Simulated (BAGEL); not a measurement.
# AlGeH4Cl (SMILES [Cl][AlH][GeH3]): B3LYP/def2-SVP (density fitting with qzvpp-jkfit)

Aim: the energy change on altering one bond length of AlGeH4Cl at B3LYP/def2-SVP (density fitting with qzvpp-jkfit), from 2 runs. 

The calculation is run with BAGEL 1.2.2.

6 further runs of the same task are left out: 2 that didn't finish, 4 set aside as unsound or not needed.

## (1) Starting point

AlGeH4Cl has 7 atoms, charge 0, and is taken as a singlet. SMILES: `[Cl][AlH][GeH3]`. Geometry: relaxed at PBE0-D4/def2-TZVP.

Bond lengths: Cl1–Al2 2.102 Å, Al2–Ge3 2.467 Å, Al2–H4 1.580 Å, Ge3–H5 1.540 Å, Ge3–H6 1.540 Å, Ge3–H7 1.540 Å. Angles: Cl1–Al2–Ge3 116.8°, Cl1–Al2–H4 116.5°, Ge3–Al2–H4 126.7°, Al2–Ge3–H5 111.0°, Al2–Ge3–H6 111.0°, Al2–Ge3–H7 112.3°, H5–Ge3–H6 107.2°, H5–Ge3–H7 107.6°, H6–Ge3–H7 107.6°.

## (2) A single-point energy at B3LYP/def2-SVP (density fitting with qzvpp-jkfit)

calc.json

```json
{ "bagel" : [

{
  "title" : "molecule",
  "basis" : "svp",
  "df_basis" : "qzvpp-jkfit",
  "angstrom" : "true",
  "geometry" : [
    { "atom" : "Cl", "xyz" : [   -2.499300,   -1.527200,   -0.126900 ] },
    { "atom" : "Al", "xyz" : [   -0.425400,   -1.314700,    0.144500 ] },
    { "atom" : "Ge", "xyz" : [    0.501100,    0.959800,   -0.093300 ] },
    { "atom" : "H", "xyz" : [    0.379500,   -2.632000,    0.480000 ] },
    { "atom" : "H", "xyz" : [    0.225700,    1.522500,   -1.499900 ] },
    { "atom" : "H", "xyz" : [   -0.144000,    1.926400,    0.916800 ] },
    { "atom" : "H", "xyz" : [    2.023700,    0.997300,    0.133100 ] }
  ]
},
{
  "title" : "ks",
  "xc_func" : "b3lyp"
},
{
  "title" : "print",
  "file" : "orbitals.molden",
  "orbitals" : "true"
}

]}
```

On the command line:

```console
$ BAGEL_NUM_THREADS=1 BAGEL calc.json > calc.out
```

Log:

```text
* using 1 threads per process

  ===============================================================
  ===============================================================

  *** Geometry ***

  { "atom" : "Cl", "xyz" : [     -4.722993,     -2.885990,     -0.239806 ] },
  { "atom" : "Al", "xyz" : [     -0.803889,     -2.484423,      0.273065 ] },
  { "atom" : "Ge", "xyz" : [      0.946942,      1.813759,     -0.176311 ] },
  { "atom" : "H", "xyz" : [      0.717151,     -4.973759,      0.907069 ] },
  { "atom" : "H", "xyz" : [      0.426511,      2.877108,     -2.834400 ] },
  { "atom" : "H", "xyz" : [     -0.272121,      3.640368,      1.732501 ] },
  { "atom" : "H", "xyz" : [      3.824239,      1.884624,      0.251523 ] },

  Number of auxiliary basis functions:      594

  Since a DF basis is specified, we compute 2- and 3-index integrals:
    o Being stored without compression. Storage requirement is 0.037 GB

  Number of basis functions:       88
  Number of electrons      :       66

    * METHOD: MOLECULE                             0.31

  *** Kohn-Sham DFT ***

    * Removing 11345 points whose weight is below 1.00e-10
    * Grid points: 92997

  === Nuclear Repulsion ===
   276.6386202032

       - DIIS with orbital gradients will be used.

  === KS iteration (b3lyp / svp) ===
      0      -2695.68212672          0.10363935           0.42
      1      -2404.18630368          0.11804745           0.39
      2      -2387.15734845          0.11134998           0.39
      3      -2764.18871951          0.10618699           0.41
      4      -2777.06714001          0.07947484           0.41
      5      -2774.02050793          0.09696651           0.36
      6      -2774.66101149          0.09629029           0.36
      7      -2467.13230421          0.16820629           0.35
      8      -2746.39146736          0.10085930           0.35
      9      -2772.27292265          0.09235281           0.35
     10      -2779.47297404          0.05993796           0.35
     11      -2768.60863343          0.08350807           0.36
     12      -2770.34095044          0.07721522           0.35
     13      -2702.41644707          0.23953783           0.35
     14      -2781.21089661          0.02196696           0.36
     15      -2781.64810892          0.00968229           0.37
     16      -2781.63989266          0.00690565           0.41
     17      -2781.69559200          0.00088846           0.38
     18      -2781.69618198          0.00033888           0.39
     19      -2781.69626031          0.00005919           0.42
     20      -2781.69626241          0.00001361           0.40
     21      -2781.69626255          0.00000184           0.41
     22      -2781.69626255          0.00000080           0.42
     23      -2781.69626255          0.00000016           0.40
     24      -2781.69626255          0.00000005           0.41
     25      -2781.69626255          0.00000002           0.42
     26      -2781.69626255          0.00000001           0.40
    * SCF iteration converged.

    * Permanent dipole moment:
           (   -0.380944,    -0.005167,    -0.055688) a.u.

    * METHOD: KS                                  10.72

    * METHOD: PRINT                                0.01

  ===============================================================
```

Run time: 11 s. Hardware: 1 thread of Arm Neoverse V2, shared host; peak memory 0.44 GiB.

## (3) The distorted shape at the same level

job.json

```json
{ "bagel": [

{
  "title": "molecule",
  "basis": "svp",
  "df_basis": "qzvpp-jkfit",
  "angstrom": true,
  "geometry": [
    { "atom": "Cl", "xyz": [   -2.638288,   -1.868407,   -0.091227 ] },
    { "atom": "Al", "xyz": [   -0.564388,   -1.655907,    0.180173 ] },
    { "atom": "Ge", "xyz": [    0.501100,    0.959800,   -0.093300 ] },
    { "atom": "H", "xyz": [    0.240512,   -2.973207,    0.515673 ] },
    { "atom": "H", "xyz": [    0.225700,    1.522500,   -1.499900 ] },
    { "atom": "H", "xyz": [   -0.144000,    1.926400,    0.916800 ] },
    { "atom": "H", "xyz": [    2.023700,    0.997300,    0.133100 ] }
  ]
},
{ "title": "ks", "xc_func": "b3lyp" },
{ "title": "print", "file": "orbitals.molden", "orbitals": true }

]}
```

On the command line:

```console
$ BAGEL_NUM_THREADS=1 BAGEL job.json > job.out
```

Log:

```text
* using 1 threads per process

  ===============================================================
  ===============================================================

  *** Geometry ***

  { "atom" : "Cl", "xyz" : [     -4.985642,     -3.530778,     -0.172394 ] },
  { "atom" : "Al", "xyz" : [     -1.066539,     -3.129211,      0.340478 ] },
  { "atom" : "Ge", "xyz" : [      0.946942,      1.813759,     -0.176311 ] },
  { "atom" : "H", "xyz" : [      0.454502,     -5.618547,      0.974481 ] },
  { "atom" : "H", "xyz" : [      0.426511,      2.877108,     -2.834400 ] },
  { "atom" : "H", "xyz" : [     -0.272121,      3.640368,      1.732501 ] },
  { "atom" : "H", "xyz" : [      3.824239,      1.884624,      0.251523 ] },

  Number of auxiliary basis functions:      594

  Since a DF basis is specified, we compute 2- and 3-index integrals:
    o Being stored without compression. Storage requirement is 0.037 GB

  Number of basis functions:       88
  Number of electrons      :       66

    * METHOD: MOLECULE                             0.31

  *** Kohn-Sham DFT ***

    * Removing 10914 points whose weight is below 1.00e-10
    * Grid points: 93428

  === Nuclear Repulsion ===
   257.8665927097

       - DIIS with orbital gradients will be used.

  === KS iteration (b3lyp / svp) ===
      0      -2694.04944887          0.10248631           0.42
      1      -2398.57930825          0.11599489           0.39
      2      -2377.17568455          0.10617729           0.36
      3      -2759.86868486          0.10017801           0.36
      4      -2771.77516113          0.07678583           0.38
      5      -2778.98316580          0.06051903           0.38
      6      -2771.47796280          0.09089736           0.38
      7      -2626.18027012          0.18362915           0.37
      8      -2776.01475229          0.06175890           0.37
      9      -2781.14758319          0.02330652           0.36
     10      -2781.63336091          0.00869915           0.37
     11      -2781.68204764          0.00111396           0.36
     12      -2781.68308823          0.00043984           0.37
     13      -2781.68321185          0.00007370           0.37
     14      -2781.68321555          0.00001723           0.36
     15      -2781.68321568          0.00000270           0.37
     16      -2781.68321569          0.00000070           0.40
     17      -2781.68321569          0.00000014           0.39
     18      -2781.68321569          0.00000004           0.40
     19      -2781.68321569          0.00000002           0.41
     20      -2781.68321569          0.00000000           0.42
    * SCF iteration converged.

    * Permanent dipole moment:
           (   -0.334938,     0.123623,    -0.070141) a.u.

    * METHOD: KS                                   8.34

    * METHOD: PRINT                                0.01

  ===============================================================
```

Run time: 9 s. Hardware: 1 thread of Arm Neoverse V2, shared host; peak memory 0.45 GiB.

## (4) Outcome

Level: B3LYP/def2-SVP (density fitting with qzvpp-jkfit).

| quantity | value |
| --- | --- |
| first shape: total energy | -2781.69626 Eh |
| first shape: dipole moment | 0.98 D |
| first shape: HOMO energy | -7.51 eV |
| first shape: LUMO energy | -2.05 eV |
| first shape: HOMO–LUMO gap | 5.46 eV |
| distorted shape: total energy | -2781.68322 Eh |
| distorted shape: dipole moment | 0.92 D |
| distorted shape: HOMO energy | -7.09 eV |
| distorted shape: LUMO energy | -2.01 eV |
| distorted shape: HOMO–LUMO gap | 5.08 eV |
| energy change with the Al2–Ge3 bond stretched from 2.467 to 2.838 Å | 0.355 eV |

What this shows: With the Al2–Ge3 bond stretched from 2.467 to 2.838 Å the energy rises by 0.36 eV (34.3 kJ/mol). The first shape isn't relaxed at this level, so the change isn't measured from a minimum.
